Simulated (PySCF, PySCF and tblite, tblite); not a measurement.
# C10H15N: conformers and averaged spectra

Which conformers does C10H15N (`CCN(CC)c1ccccc1`) populate, and what do their averaged NMR parameters look like?

Programs: PySCF 2.14.0 with density-fitted response routines of our own, and tblite 0.8.0. All values are computed, except where a source is named. Atoms count from 0 throughout.

## (1) The starting structure

26 atoms, charge 0, multiplicity 1; geometry from: MMFF94s geometry.

Bonds of the start (Å): C0–C1 1.52, C0–H11 1.08, C0–H12 1.10, C0–H13 1.09, C10–H25 1.09, C1–H14 1.08, C1–H15 1.10, C1–N2 1.49, C3–C4 1.53, C3–H16 1.10, C3–H17 1.10, C4–H18 1.09, C4–H19 1.09, C4–H20 1.10, C5–C10 1.41, C5–C6 1.41, C6–C7 1.40, C6–H21 1.08, C7–C8 1.39, C7–H22 1.08, C8–C9 1.39, C8–H23 1.08, C9–C10 1.40, C9–H24 1.09 and more.

## (2) GFN2-xTB relaxation, conformer 1

Job settings and geometry (Å):

```
{"job": {"xc": "GFN2-xTB", "basis": "xTB", "kind": "relax"}, "charge": 0, "multiplicity": 1}
C     -1.253700     2.481300     0.645200
C     -1.606700     1.161200    -0.026400
N     -0.636500     0.108800     0.376000
C     -1.025200    -0.691600     1.527900
C     -1.769800    -1.957700     1.115900
C      0.539800    -0.096000    -0.320800
C      0.969700     0.754200    -1.363000
C      2.173900     0.552200    -2.054600
C      2.995100    -0.525200    -1.735900
C      2.605400    -1.382700    -0.712800
C      1.405900    -1.168300    -0.026300
H     -0.275700     2.841100     0.353800
H     -2.002000     3.246600     0.375100
H     -1.266300     2.390900     1.734600
H     -1.671800     1.272800    -1.103100
H     -2.615500     0.866900     0.308800
H     -1.683000    -0.113400     2.195900
H     -0.160100    -0.951400     2.161300
H     -1.153000    -2.593200     0.476300
H     -2.059200    -2.535600     1.993600
H     -2.678300    -1.697500     0.552400
H      0.377400     1.614400    -1.654400
H      2.456700     1.240400    -2.840800
H      3.912300    -0.691000    -2.276600
H      3.241500    -2.221400    -0.449300
H      1.157900    -1.883300     0.760600
```

On the command line:

```console
> OMP_NUM_THREADS=1 python ens_run.py task.json out
```

This one command runs the whole study; its stages follow in the order run.

The log of the run:

```text
step      E/eV     max force
  0    -870.08439    1.191
  1    -870.13604    0.398
  2    -870.15209    0.375
  3    -870.18091    0.303
  4    -870.19164    0.192
  5    -870.19841    0.173
  6    -870.20348    0.154
  7    -870.20703    0.106
  8    -870.20870    0.082
  9    -870.20974    0.079
 10    -870.21069    0.074
 11    -870.21145    0.062
 12    -870.21191    0.053
 13    -870.21222    0.039
 14    -870.21222    0.039
 15    -870.21237    0.029
 16    -870.21271    0.028
 17    -870.21280    0.029
 18    -870.21299    0.027
 19    -870.21315    0.028
 20    -870.21330    0.026
 21    -870.21340    0.026
 22    -870.21349    0.020
 23    -870.21357    0.017
 24    -870.21363    0.015
 25    -870.21366    0.016
 26    -870.21370    0.015
 27    -870.21373    0.013
 28    -870.21378    0.016
 29    -870.21382    0.014
 30    -870.21385    0.014
 31    -870.21388    0.014
 32    -870.21392    0.016
 33    -870.21397    0.020
 34    -870.21406    0.020
 35    -870.21416    0.023
 36    -870.21428    0.024
 37    -870.21440    0.023
 38    -870.21454    0.028
 39    -870.21471    0.028
 40    -870.21488    0.031
 41    -870.21501    0.021
 42    -870.21511    0.022
 43    -870.21518    0.020
 44    -870.21526    0.019
 45    -870.21533    0.018
 46    -870.21538    0.013
 47    -870.21542    0.016
 48    -870.21545    0.017
 49    -870.21550    0.014
 50    -870.21554    0.013
 51    -870.21558    0.015
 52    -870.21562    0.015
 53    -870.21566    0.014
 54    -870.21569    0.010
 55    -870.21571    0.006
 56    -870.21572    0.006
 57    -870.21573    0.007
 58    -870.21574    0.010
 59    -870.21577    0.012
 60    -870.21579    0.012
 61    -870.21583    0.014
 62    -870.21587    0.013
 63    -870.21593    0.018
 64    -870.21602    0.023
 65    -870.21611    0.023
 66    -870.21621    0.020
 67    -870.21629    0.016
 68    -870.21636    0.016
 69    -870.21641    0.010
 70    -870.21644    0.010
 71    -870.21646    0.010
 72    -870.21647    0.010
 73    -870.21650    0.012
 74    -870.21652    0.011
 75    -870.21654    0.009
 76    -870.21656    0.009
 77    -870.21658    0.008
 78    -870.21659    0.007
 79    -870.21660    0.005
 80    -870.21661    0.004
 81    -870.21661    0.004
 82    -870.21662    0.004
```

Run time: 0.78 s. Hardware: 1 thread of Arm Neoverse V1, shared host.

Gain 0.132 eV; displacement 0.09 Å root mean square.

## (3) GFN2-xTB relaxation, conformer 2

Job settings and geometry (Å):

```
{"job": {"xc": "GFN2-xTB", "basis": "xTB", "kind": "relax"}, "charge": 0, "multiplicity": 1}
C      1.504100     2.103900     0.999600
C      0.709200     1.921300    -0.300400
N      0.484300     0.491900    -0.568300
C      1.542500    -0.217100    -1.287000
C      2.258500    -1.214900    -0.360400
C     -0.711100    -0.132500    -0.186900
C     -1.575600     0.430900     0.764900
C     -2.761700    -0.194200     1.164700
C     -3.125800    -1.420300     0.605100
C     -2.304100    -2.003600    -0.336200
C     -1.113400    -1.368200    -0.725200
H      1.615800     3.170300     1.214000
H      0.984600     1.647500     1.864400
H      2.497600     1.662800     0.922500
H      1.282100     2.372800    -1.112000
H     -0.224000     2.489100    -0.251100
H      2.293200     0.489100    -1.647500
H      1.157500    -0.730200    -2.174200
H      2.677900    -0.708600     0.516100
H      1.596100    -2.000300    -0.005200
H      3.079200    -1.685900    -0.903700
H     -1.340700     1.372300     1.254800
H     -3.398600     0.279300     1.917400
H     -4.059200    -1.913100     0.903300
H     -2.569000    -2.950100    -0.785400
H     -0.520300    -1.869600    -1.470100
```

The log of the run:

```text
step      E/eV     max force
  0    -870.04567    1.102
  1    -870.09754    0.487
  2    -870.12429    0.383
  3    -870.15225    0.293
  4    -870.16297    0.221
  5    -870.17079    0.152
  6    -870.17583    0.151
  7    -870.18024    0.136
  8    -870.18280    0.100
  9    -870.18440    0.096
 10    -870.18553    0.088
 11    -870.18650    0.067
 12    -870.18719    0.057
 13    -870.18763    0.051
 14    -870.18800    0.048
 15    -870.18843    0.049
 16    -870.18890    0.051
 17    -870.18935    0.047
 18    -870.18975    0.040
 19    -870.19011    0.040
 20    -870.19040    0.035
 21    -870.19040    0.035
 22    -870.19052    0.021
 23    -870.19072    0.026
 24    -870.19079    0.029
 25    -870.19096    0.026
 26    -870.19107    0.019
 27    -870.19118    0.021
 28    -870.19131    0.026
 29    -870.19150    0.034
 30    -870.19170    0.035
 31    -870.19189    0.031
 32    -870.19207    0.029
 33    -870.19226    0.028
 34    -870.19247    0.026
 35    -870.19267    0.028
 36    -870.19282    0.026
 37    -870.19295    0.027
 38    -870.19310    0.026
 39    -870.19327    0.031
 40    -870.19344    0.024
 41    -870.19362    0.030
 42    -870.19381    0.030
 43    -870.19399    0.032
 44    -870.19413    0.026
 45    -870.19422    0.020
 46    -870.19429    0.019
 47    -870.19438    0.023
 48    -870.19448    0.025
 49    -870.19458    0.023
 50    -870.19465    0.014
 51    -870.19471    0.018
 52    -870.19477    0.021
 53    -870.19483    0.018
 54    -870.19489    0.015
 55    -870.19495    0.015
 56    -870.19500    0.015
 57    -870.19504    0.015
 58    -870.19509    0.017
 59    -870.19515    0.018
 60    -870.19520    0.023
 61    -870.19525    0.018
 62    -870.19528    0.009
 63    -870.19530    0.008
 64    -870.19531    0.009
 65    -870.19532    0.009
 66    -870.19533    0.007
 67    -870.19534    0.008
 68    -870.19535    0.006
 69    -870.19535    0.006
 70    -870.19536    0.006
 71    -870.19537    0.008
 72    -870.19539    0.008
 73    -870.19541    0.009
 74    -870.19542    0.010
 75    -870.19544    0.010
 76    -870.19546    0.009
 77    -870.19548    0.009
 78    -870.19550    0.009
 79    -870.19552    0.011
 80    -870.19554    0.010
 81    -870.19556    0.008
 82    -870.19557    0.009
 83    -870.19559    0.007
 84    -870.19561    0.008
 85    -870.19562    0.008
 86    -870.19564    0.006
 87    -870.19565    0.005
 88    -870.19565    0.004
 89    -870.19565    0.005
 90    -870.19566    0.006
 91    -870.19567    0.005
 92    -870.19567    0.005
 93    -870.19568    0.006
 94    -870.19568    0.007
 95    -870.19569    0.008
 96    -870.19570    0.005
 97    -870.19571    0.005
 98    -870.19571    0.005
 99    -870.19572    0.008
100    -870.19573    0.007
101    -870.19573    0.004
102    -870.19574    0.004
```

Wall time 0.93 s (1 thread of Arm Neoverse V1, shared host).

Gain 0.150 eV; displacement 0.09 Å root mean square.

## (4) GFN2-xTB relaxation, conformer 3

Job settings and geometry (Å):

```
{"job": {"xc": "GFN2-xTB", "basis": "xTB", "kind": "relax"}, "charge": 0, "multiplicity": 1}
C     -2.722600    -1.392800    -0.638500
C     -1.454000    -1.200200     0.151800
N     -0.625500    -0.090700    -0.327700
C     -1.235000     1.255300    -0.472100
C     -1.414800     1.914100     0.900600
C      0.748100    -0.149300    -0.176800
C      1.359800    -0.831600     0.886300
C      2.756700    -0.878000     1.039600
C      3.575900    -0.249000     0.111900
C      2.994300     0.434500    -0.952900
C      1.603700     0.478900    -1.095900
H     -3.227400    -2.326500    -0.344300
H     -3.446300    -0.576400    -0.444400
H     -2.521600    -1.433000    -1.714800
H     -0.892700    -2.136100     0.074400
H     -1.691000    -1.063700     1.234300
H     -2.206600     1.182600    -0.956500
H     -0.638200     1.896300    -1.108300
H     -2.072300     1.332600     1.548100
H     -0.449900     2.040400     1.413500
H     -1.863600     2.913900     0.773000
H      0.751100    -1.323700     1.646000
H      3.194000    -1.408300     1.887500
H      4.644500    -0.290300     0.219300
H      3.630900     0.932200    -1.688800
H      1.181600     0.991400    -1.952000
```

The log of the run:

```text
step      E/eV     max force
  0    -869.93076    1.165
  1    -870.01037    0.501
  2    -870.03114    0.426
  3    -870.05474    0.292
  4    -870.06598    0.233
  5    -870.07326    0.171
  6    -870.07809    0.139
  7    -870.08152    0.116
  8    -870.08345    0.082
  9    -870.08468    0.074
 10    -870.08579    0.089
 11    -870.08699    0.084
 12    -870.08806    0.071
 13    -870.08890    0.076
 14    -870.08964    0.067
 15    -870.09042    0.059
 16    -870.09121    0.061
 17    -870.09189    0.049
 18    -870.09244    0.056
 19    -870.09294    0.046
 20    -870.09347    0.048
 21    -870.09401    0.049
 22    -870.09449    0.042
 23    -870.09491    0.040
 24    -870.09491    0.040
 25    -870.09509    0.033
 26    -870.09537    0.027
 27    -870.09547    0.027
 28    -870.09567    0.027
 29    -870.09581    0.023
 30    -870.09598    0.029
 31    -870.09613    0.026
 32    -870.09627    0.030
 33    -870.09639    0.028
 34    -870.09653    0.027
 35    -870.09668    0.029
 36    -870.09679    0.019
 37    -870.09689    0.018
 38    -870.09698    0.022
 39    -870.09710    0.028
 40    -870.09724    0.032
 41    -870.09738    0.026
 42    -870.09753    0.024
 43    -870.09769    0.024
 44    -870.09789    0.033
 45    -870.09811    0.036
 46    -870.09835    0.035
 47    -870.09860    0.037
 48    -870.09887    0.040
 49    -870.09909    0.034
 50    -870.09924    0.023
 51    -870.09934    0.024
 52    -870.09941    0.019
 53    -870.09947    0.016
 54    -870.09952    0.018
 55    -870.09958    0.016
 56    -870.09965    0.015
 57    -870.09971    0.018
 58    -870.09977    0.020
 59    -870.09985    0.017
 60    -870.09994    0.020
 61    -870.10004    0.025
 62    -870.10014    0.023
 63    -870.10023    0.020
 64    -870.10031    0.019
 65    -870.10038    0.019
 66    -870.10045    0.021
 67    -870.10051    0.020
 68    -870.10057    0.019
 69    -870.10062    0.012
 70    -870.10064    0.009
 71    -870.10066    0.008
 72    -870.10067    0.008
 73    -870.10070    0.010
 74    -870.10072    0.010
 75    -870.10074    0.011
 76    -870.10076    0.010
 77    -870.10079    0.011
 78    -870.10082    0.013
 79    -870.10086    0.012
 80    -870.10090    0.012
 81    -870.10095    0.016
 82    -870.10101    0.019
 83    -870.10108    0.024
 84    -870.10116    0.020
 85    -870.10120    0.012
 86    -870.10123    0.011
 87    -870.10126    0.012
 88    -870.10130    0.015
 89    -870.10133    0.012
 90    -870.10136    0.013
 91    -870.10139    0.011
 92    -870.10143    0.012
 93    -870.10147    0.011
 94    -870.10149    0.008
 95    -870.10151    0.007
 96    -870.10153    0.008
 97    -870.10154    0.008
 98    -870.10155    0.007
 99    -870.10156    0.007
100    -870.10157    0.006
101    -870.10158    0.009
102    -870.10160    0.009
103    -870.10162    0.010
104    -870.10164    0.009
105    -870.10165    0.009
106    -870.10167    0.009
107    -870.10168    0.010
108    -870.10170    0.009
109    -870.10171    0.007
110    -870.10172    0.007
111    -870.10173    0.006
112    -870.10174    0.007
113    -870.10175    0.009
114    -870.10176    0.010
115    -870.10177    0.009
116    -870.10178    0.007
117    -870.10179    0.008
118    -870.10180    0.005
119    -870.10180    0.005
120    -870.10181    0.003
```

It took 1.1 s on 1 thread of Arm Neoverse V1, shared host.

Gain 0.171 eV; displacement 0.13 Å root mean square.

## (5) GFN2-xTB relaxation, conformer 4

Job settings and geometry (Å):

```
{"job": {"xc": "GFN2-xTB", "basis": "xTB", "kind": "relax"}, "charge": 0, "multiplicity": 1}
C     -2.732100    -1.283200     0.193200
C     -1.346200    -1.255400    -0.413300
N     -0.564100    -0.060200    -0.048400
C     -1.185400     1.271000    -0.274500
C     -1.783900     1.827400     1.022700
C      0.818800    -0.128100     0.008700
C      1.554700    -1.163100    -0.596100
C      2.958300    -1.227200    -0.518900
C      3.668700    -0.256600     0.159700
C      2.971000     0.786600     0.771300
C      1.574600     0.843500     0.689000
H     -2.708300    -1.178000     1.284800
H     -3.375700    -0.481700    -0.200900
H     -3.226900    -2.232900    -0.038000
H     -1.407200    -1.342200    -1.492400
H     -0.843800    -2.157000    -0.008800
H     -1.971100     1.192700    -1.022700
H     -0.462800     1.971900    -0.680600
H     -1.045000     1.901700     1.824600
H     -2.172200     2.835200     0.837300
H     -2.610700     1.220300     1.388400
H      1.049200    -1.940300    -1.158400
H      3.484500    -2.041400    -0.996100
H      4.740700    -0.308900     0.214600
H      3.519200     1.562500     1.311400
H      1.074700     1.666400     1.204100
```

The log of the run:

```text
step      E/eV     max force
  0    -869.95312    1.211
  1    -870.02055    0.424
  2    -870.03887    0.399
  3    -870.05976    0.293
  4    -870.07153    0.232
  5    -870.08011    0.210
  6    -870.08569    0.145
  7    -870.08975    0.117
  8    -870.09188    0.102
  9    -870.09329    0.084
 10    -870.09478    0.090
 11    -870.09644    0.092
 12    -870.09777    0.070
 13    -870.09861    0.057
 14    -870.09919    0.051
 15    -870.09970    0.060
 16    -870.10013    0.058
 17    -870.10047    0.040
 18    -870.10078    0.041
 19    -870.10109    0.036
 20    -870.10109    0.036
 21    -870.10125    0.032
 22    -870.10147    0.032
 23    -870.10160    0.033
 24    -870.10181    0.027
 25    -870.10196    0.036
 26    -870.10217    0.044
 27    -870.10241    0.043
 28    -870.10269    0.048
 29    -870.10295    0.045
 30    -870.10323    0.043
 31    -870.10353    0.048
 32    -870.10383    0.042
 33    -870.10410    0.043
 34    -870.10439    0.038
 35    -870.10475    0.037
 36    -870.10511    0.038
 37    -870.10539    0.039
 38    -870.10559    0.039
 39    -870.10579    0.034
 40    -870.10604    0.038
 41    -870.10626    0.033
 42    -870.10639    0.025
 43    -870.10644    0.016
 44    -870.10650    0.017
 45    -870.10657    0.022
 46    -870.10666    0.025
 47    -870.10674    0.026
 48    -870.10684    0.027
 49    -870.10696    0.027
 50    -870.10709    0.027
 51    -870.10721    0.022
 52    -870.10728    0.017
 53    -870.10735    0.019
 54    -870.10741    0.020
 55    -870.10748    0.018
 56    -870.10755    0.016
 57    -870.10763    0.020
 58    -870.10771    0.021
 59    -870.10781    0.027
 60    -870.10791    0.024
 61    -870.10800    0.022
 62    -870.10808    0.018
 63    -870.10814    0.016
 64    -870.10821    0.016
 65    -870.10829    0.019
 66    -870.10837    0.016
 67    -870.10844    0.015
 68    -870.10849    0.011
 69    -870.10854    0.014
 70    -870.10860    0.017
 71    -870.10867    0.019
 72    -870.10874    0.017
 73    -870.10881    0.016
 74    -870.10886    0.019
 75    -870.10893    0.021
 76    -870.10899    0.019
 77    -870.10903    0.015
 78    -870.10907    0.013
 79    -870.10910    0.012
 80    -870.10914    0.014
 81    -870.10918    0.013
 82    -870.10922    0.011
 83    -870.10925    0.013
 84    -870.10928    0.011
 85    -870.10931    0.010
 86    -870.10934    0.010
 87    -870.10936    0.011
 88    -870.10939    0.012
 89    -870.10943    0.014
 90    -870.10947    0.016
 91    -870.10950    0.013
 92    -870.10952    0.009
 93    -870.10954    0.008
 94    -870.10955    0.006
 95    -870.10956    0.004
 96    -870.10956    0.004
```

Wall time 0.89 s (1 thread of Arm Neoverse V1, shared host).

Gain 0.156 eV; displacement 0.12 Å root mean square.

(Part 1 of 3 ends here.)
